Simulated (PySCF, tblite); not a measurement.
# C₃H₇Cl₂FOSi, a complex of two parts: infrared bands, interaction energy, NMR shifts, core binding energies and electronic excitations, part 4 of 4

tblite 0.8.0 and PySCF 2.14.0. Atoms count from 0, parts from 1. The steps go on from the part before.

## Step 9: Interaction energy: BLYP-D3(BJ)/jun-cc-pV(D+d)Z

What the job is given:

```
{"job": {"kind": "inter", "xc": "BLYP", "basis": "jun-cc-pV(D+d)Z", "disp": "d3bj"}, "charge": 0, "multiplicity": 1, "parts": [{"atoms": "0-9", "charge": 0, "multiplicity": 1}, {"atoms": "10-14", "charge": 0, "multiplicity": 1}]}
F     -0.165968    -0.285742     1.585339
C     -0.113657     0.436452     0.442608
Cl    -0.466907     2.111316     0.816138
C      1.142453     0.153580    -0.385479
O      0.322482    -0.371191    -1.442925
C     -0.899243    -0.205774    -0.704553
H      1.716297     1.025415    -0.709136
H      1.793223    -0.618146     0.038449
H     -1.359406    -1.165746    -0.451617
H     -1.604066     0.443834    -1.229565
Si     0.939315    -2.123267    -2.946075
Cl     1.564091    -3.125423    -1.302246
H     -0.494606    -1.970257    -3.024632
H      1.758457    -0.976702    -3.258646
H      1.237435    -3.062612    -4.030177
```

Level: BLYP-D3(BJ)/jun-cc-pV(D+d)Z interaction energy, counterpoise and uncorrected, gas phase.

Log:

```text
part 1, own basis, geometry of the cluster
coarse grid: 9536 points
cycle   1  E = -751.7672524540  dE =  8.307e-01  |g| = 7.581e-01  |ddm| = 3.432e+00
cycle   2  E = -751.2781860685  dE =  4.891e-01  |g| = 1.759e+00  |ddm| = 4.879e+00
cycle   3  E = -751.8683197694  dE = -5.901e-01  |g| = 1.827e-01  |ddm| = 4.088e+00
cycle   4  E = -751.8737309436  dE = -5.411e-03  |g| = 1.016e-01  |ddm| = 3.182e-01
cycle   5  E = -751.8754317615  dE = -1.701e-03  |g| = 3.131e-02  |ddm| = 1.159e-01
cycle   6  E = -751.8756291821  dE = -1.974e-04  |g| = 7.584e-03  |ddm| = 4.476e-02
cycle   7  E = -751.8756417034  dE = -1.252e-05  |g| = 2.082e-03  |ddm| = 1.151e-02
cycle   8  E = -751.8756426225  dE = -9.191e-07  |g| = 4.469e-04  |ddm| = 2.870e-03
final grid: 89672 points
cycle   9  E = -751.8952783925  dE = -1.735e-05  |g| = 1.059e-02  |ddm| = 4.116e-02
cycle  10  E = -751.8952115185  dE =  6.687e-05  |g| = 2.104e-02  |ddm| = 2.938e-02
cycle  11  E = -751.8953015907  dE = -9.007e-05  |g| = 2.012e-03  |ddm| = 2.224e-02
cycle  12  E = -751.8953024167  dE = -8.260e-07  |g| = 4.601e-04  |ddm| = 3.474e-03
cycle  13  E = -751.8953024590  dE = -4.233e-08  |g| = 1.719e-04  |ddm| = 9.446e-04
cycle  14  E = -751.8953024644  dE = -5.391e-09  |g| = 3.097e-05  |ddm| = 2.024e-04
cycle  15  E = -751.8953024646  dE = -1.917e-10  |g| = 6.090e-06  |ddm| = 4.316e-05
converged SCF energy = -751.8953024646

part 2, own basis, geometry of the cluster
coarse grid: 5112 points
cycle   1  E = -751.4849300174  dE =  2.309e-02  |g| = 2.247e-01  |ddm| = 1.622e+00
cycle   2  E = -751.4783929228  dE =  6.537e-03  |g| = 2.742e-01  |ddm| = 5.035e-01
cycle   3  E = -751.4999421386  dE = -2.155e-02  |g| = 4.679e-02  |ddm| = 3.198e-01
cycle   4  E = -751.5006975734  dE = -7.554e-04  |g| = 9.061e-03  |ddm| = 6.903e-02
cycle   5  E = -751.5007191881  dE = -2.161e-05  |g| = 2.121e-03  |ddm| = 1.045e-02
cycle   6  E = -751.5007203877  dE = -1.200e-06  |g| = 3.933e-04  |ddm| = 2.102e-03
final grid: 39792 points
cycle   7  E = -751.5116696131  dE = -1.687e-06  |g| = 2.953e-03  |ddm| = 8.943e-03
cycle   8  E = -751.5116666549  dE =  2.958e-06  |g| = 4.259e-03  |ddm| = 7.274e-03
cycle   9  E = -751.5116722511  dE = -5.596e-06  |g| = 3.484e-04  |ddm| = 4.716e-03
cycle  10  E = -751.5116722873  dE = -3.617e-08  |g| = 1.711e-05  |ddm| = 4.522e-04
cycle  11  E = -751.5116722874  dE = -9.948e-11  |g| = 6.295e-06  |ddm| = 3.031e-05
converged SCF energy = -751.5116722874

part 1, own basis, relaxed alone
coarse grid: 9536 points
cycle   1  E = -751.7682146320  dE =  8.357e-01  |g| = 7.574e-01  |ddm| = 3.434e+00
cycle   2  E = -751.2874636969  dE =  4.808e-01  |g| = 1.749e+00  |ddm| = 4.813e+00
cycle   3  E = -751.8694421135  dE = -5.820e-01  |g| = 1.762e-01  |ddm| = 4.018e+00
cycle   4  E = -751.8744630585  dE = -5.021e-03  |g| = 9.932e-02  |ddm| = 3.118e-01
cycle   5  E = -751.8760991033  dE = -1.636e-03  |g| = 3.084e-02  |ddm| = 1.146e-01
cycle   6  E = -751.8762896727  dE = -1.906e-04  |g| = 7.524e-03  |ddm| = 4.433e-02
cycle   7  E = -751.8763020195  dE = -1.235e-05  |g| = 2.042e-03  |ddm| = 1.138e-02
cycle   8  E = -751.8763029012  dE = -8.817e-07  |g| = 4.426e-04  |ddm| = 2.825e-03
final grid: 89672 points
cycle   9  E = -751.8954095496  dE = -2.016e-05  |g| = 1.046e-02  |ddm| = 5.062e-02
cycle  10  E = -751.8953469069  dE =  6.264e-05  |g| = 2.044e-02  |ddm| = 2.849e-02
cycle  11  E = -751.8954323729  dE = -8.547e-05  |g| = 1.931e-03  |ddm| = 2.116e-02
cycle  12  E = -751.8954331175  dE = -7.446e-07  |g| = 4.054e-04  |ddm| = 3.085e-03
cycle  13  E = -751.8954331518  dE = -3.429e-08  |g| = 1.574e-04  |ddm| = 8.908e-04
cycle  14  E = -751.8954331562  dE = -4.433e-09  |g| = 3.507e-05  |ddm| = 2.178e-04
cycle  15  E = -751.8954331565  dE = -2.387e-10  |g| = 5.858e-06  |ddm| = 4.532e-05
converged SCF energy = -751.8954331565

part 2, own basis, relaxed alone
coarse grid: 5112 points
cycle   1  E = -751.4903135510  dE =  3.881e-02  |g| = 2.128e-01  |ddm| = 1.629e+00
cycle   2  E = -751.4865824412  dE =  3.731e-03  |g| = 2.464e-01  |ddm| = 4.586e-01
cycle   3  E = -751.5034005294  dE = -1.682e-02  |g| = 4.430e-02  |ddm| = 2.869e-01
cycle   4  E = -751.5040753964  dE = -6.749e-04  |g| = 8.480e-03  |ddm| = 6.520e-02
cycle   5  E = -751.5040926455  dE = -1.725e-05  |g| = 2.149e-03  |ddm| = 9.608e-03
cycle   6  E = -751.5040939316  dE = -1.286e-06  |g| = 3.242e-04  |ddm| = 2.190e-03
final grid: 39792 points
cycle   7  E = -751.5149546670  dE = -1.745e-06  |g| = 2.867e-03  |ddm| = 8.704e-03
cycle   8  E = -751.5149521847  dE =  2.482e-06  |g| = 4.028e-03  |ddm| = 6.925e-03
cycle   9  E = -751.5149571361  dE = -4.951e-06  |g| = 3.440e-04  |ddm| = 4.445e-03
cycle  10  E = -751.5149571710  dE = -3.495e-08  |g| = 1.578e-05  |ddm| = 4.461e-04
cycle  11  E = -751.5149571711  dE = -9.049e-11  |g| = 5.396e-06  |ddm| = 2.755e-05
converged SCF energy = -751.5149571711

cluster
final grid: 129464 points
cycle   1  E = -1503.3989471581  dE = -1.721e-02  |g| = 1.043e-01  |ddm| = 1.004e+00
cycle   2  E = -1503.3916328082  dE =  7.314e-03  |g| = 2.209e-01  |ddm| = 3.730e-01
cycle   3  E = -1503.4010686606  dE = -9.436e-03  |g| = 1.963e-02  |ddm| = 2.780e-01
cycle   4  E = -1503.4011527020  dE = -8.404e-05  |g| = 5.093e-03  |ddm| = 3.561e-02
cycle   5  E = -1503.4011584360  dE = -5.734e-06  |g| = 1.789e-03  |ddm| = 8.429e-03
cycle   6  E = -1503.4011592184  dE = -7.824e-07  |g| = 4.857e-04  |ddm| = 2.946e-03
cycle   7  E = -1503.4011592710  dE = -5.261e-08  |g| = 1.485e-04  |ddm| = 7.047e-04
cycle   8  E = -1503.4011592762  dE = -5.222e-09  |g| = 2.746e-05  |ddm| = 2.391e-04
cycle   9  E = -1503.4011592763  dE = -1.273e-10  |g| = 1.463e-05  |ddm| = 4.313e-05
converged SCF energy = -1503.4011592763

part 1 in the basis of the cluster
final grid: 129464 points
cycle   1  E = -751.8960278176  dE = -7.273e-04  |g| = 2.194e-03  |ddm| = 6.853e-01
cycle   2  E = -751.8960267240  dE =  1.094e-06  |g| = 3.263e-03  |ddm| = 1.147e-02
cycle   3  E = -751.8960287129  dE = -1.989e-06  |g| = 9.137e-04  |ddm| = 6.354e-03
cycle   4  E = -751.8960288586  dE = -1.457e-07  |g| = 2.375e-04  |ddm| = 1.334e-03
cycle   5  E = -751.8960288694  dE = -1.083e-08  |g| = 8.338e-05  |ddm| = 5.716e-04
cycle   6  E = -751.8960288710  dE = -1.544e-09  |g| = 2.932e-05  |ddm| = 1.582e-04
cycle   7  E = -751.8960288711  dE = -1.558e-10  |g| = 7.205e-06  |ddm| = 3.701e-05
converged SCF energy = -751.8960288711

part 2 in the basis of the cluster
final grid: 129464 points
cycle   1  E = -751.5122714541  dE = -6.148e-04  |g| = 1.937e-03  |ddm| = 4.081e-01
cycle   2  E = -751.5122711638  dE =  2.903e-07  |g| = 2.299e-03  |ddm| = 7.215e-03
cycle   3  E = -751.5122726066  dE = -1.443e-06  |g| = 3.415e-04  |ddm| = 3.864e-03
cycle   4  E = -751.5122726347  dE = -2.809e-08  |g| = 1.506e-04  |ddm| = 5.760e-04
cycle   5  E = -751.5122726417  dE = -6.935e-09  |g| = 2.546e-05  |ddm| = 2.035e-04
cycle   6  E = -751.5122726419  dE = -1.808e-10  |g| = 4.977e-06  |ddm| = 3.502e-05
converged SCF energy = -751.5122726419

Interaction energy (kcal/mol)
  counterpoise       -1.452
  uncorrected        -2.296
  dispersion part    -5.934
  deformation         2.151
  binding             0.699

Decomposition of the uncorrected value (kcal/mol)
  electrostatic     -25.493
  Pauli              41.317
  orbital           -12.185
  dispersion         -5.934

Charge of each part in the cluster: 0.064 -0.064
```

It took 96 s on 1 thread of Arm Neoverse N1, shared host; peak memory 0.58 GiB.

Counterpoise interaction energy: -1.45 kcal/mol.

## Step 10: Side by side

Energies in kcal/mol, with wall time:

```tsv
run	counterpoise	BSSE	electrostatic	Pauli	orbital	dispersion	time
PBE0-D3(BJ)/def2-SVPD	-2.52	2.06	-22.73	34.94	-13.96	-2.83	1.9 min
BLYP-D3(BJ)/jun-cc-pV(D+d)Z	-1.45	0.84	-25.49	41.32	-12.19	-5.93	96 s
```

## Step 11: Side by side: NMR shifts

Isotropic shieldings (ppm) of some atoms, chosen among heavy atoms and hydrogens apart, with basis size and wall time:

```tsv
run	H14	H13	F0	Cl2	Cl11	O4	Si10	functions	time
PBE0/pcSseg-1	26.92	27.20	290.1	679	1061	320.5	407.6	192	69 s
CAM-B3LYP/pcSseg-0 in methanol	28.50	28.71	322.7	722	1163	342.9	419.1	98	40 s
```

## Step 12: Results

This closing draws on all 4 parts.

```
                                                     quantity                                                                                 value
                                    binding energy (GFN1-xTB)                                                                       -11.24 kcal/mol
                    strongest single infrared mode (GFN1-xTB)                                                                              836 cm⁻¹
     interaction energy, counterpoise (PBE0-D3(BJ)/def2-SVPD)                                                                        -2.52 kcal/mol
                                          superposition error                                                                         2.06 kcal/mol
                            binding energy (with deformation)                                                                        -0.04 kcal/mol
              ΔG of binding, 298 K, 1 atm (xTB thermal terms)                                                                        +12.2 kcal/mol
                           shieldings of C, H (PBE0/pcSseg-1)  C1 76.1, C3 98.1, C5 98.9, H7 26.1, H8 26.4, H6 26.8, H9 26.8, H14 26.9 ppm and more
                              largest proton shift on binding                                                                        H12, -0.50 ppm
                             O1s binding energies, SCAN/pcX-2                                                                          O4 539.31 eV
                            Si2p binding energies, SCAN/pcX-2                                                                        Si10 107.47 eV
Cl2p binding energies, SCAN/pcX-2 (standing for 1 of 2 atoms)                                                                        Cl11 206.43 eV
                            lowest singlet (wB97X-D/def2-SVP)                                                           7.70 eV (161 nm), f = 0.000
                     brightest single state of those computed                                                           state 6, 8.70 eV, f = 0.009
                                               lowest triplet                                                                               7.31 eV
  range of the interaction energy over the runs of this table                                                               -2.52 to -1.45 kcal/mol
                               range of the shielding of Cl11                                                                      1061 to 1163 ppm
```

What this shows: In the structure that the search hands on, at its xTB geometry, the leading contact, judged by the atoms' radii, is Si10···O4 (tetrel bond, 2.39 Å). No mode is imaginary at GFN1-xTB; the softest lies at 11 cm⁻¹. The attractive terms split as electrostatic 58 %, orbital 35 %, dispersion 7 %, against 34.94 kcal/mol of Pauli repulsion. The terms sum to the uncorrected energy, so the orbital term holds the superposition error. The superposition error is 82 % of the corrected value, so this basis is small for the task. With harmonic xTB thermal terms the free energy of binding in the gas phase is about +12.2 kcal/mol; soft modes make that rough. The geometry is that of tight binding, not a minimum at this level, so the binding values are rough. On binding (GIAO PBE0/pcSseg-1 NMR shielding, non-relativistic, gas phase), H12 moves most among the protons, 0.50 ppm upfield. The lowest singlet, at 7.70 eV, is HOMO→LUMO 0.42, HOMO→LUMO+1 0.29 and is dark; of the 6 states computed, the strongest absorption comes from state 6 at 8.70 eV (the last computed, so partners may be missing). The lowest triplet lies 0.39 eV below the lowest singlet (triplets in Tamm-Dancoff, singlets in full TDDFT). The basis of wB97X-D/def2-SVP has no diffuse functions, so Rydberg states are missing and the high states are unreliable. The interaction energy runs from -2.52 (PBE0-D3(BJ)/def2-SVPD) to -1.45 kcal/mol (BLYP-D3(BJ)/jun-cc-pV(D+d)Z).
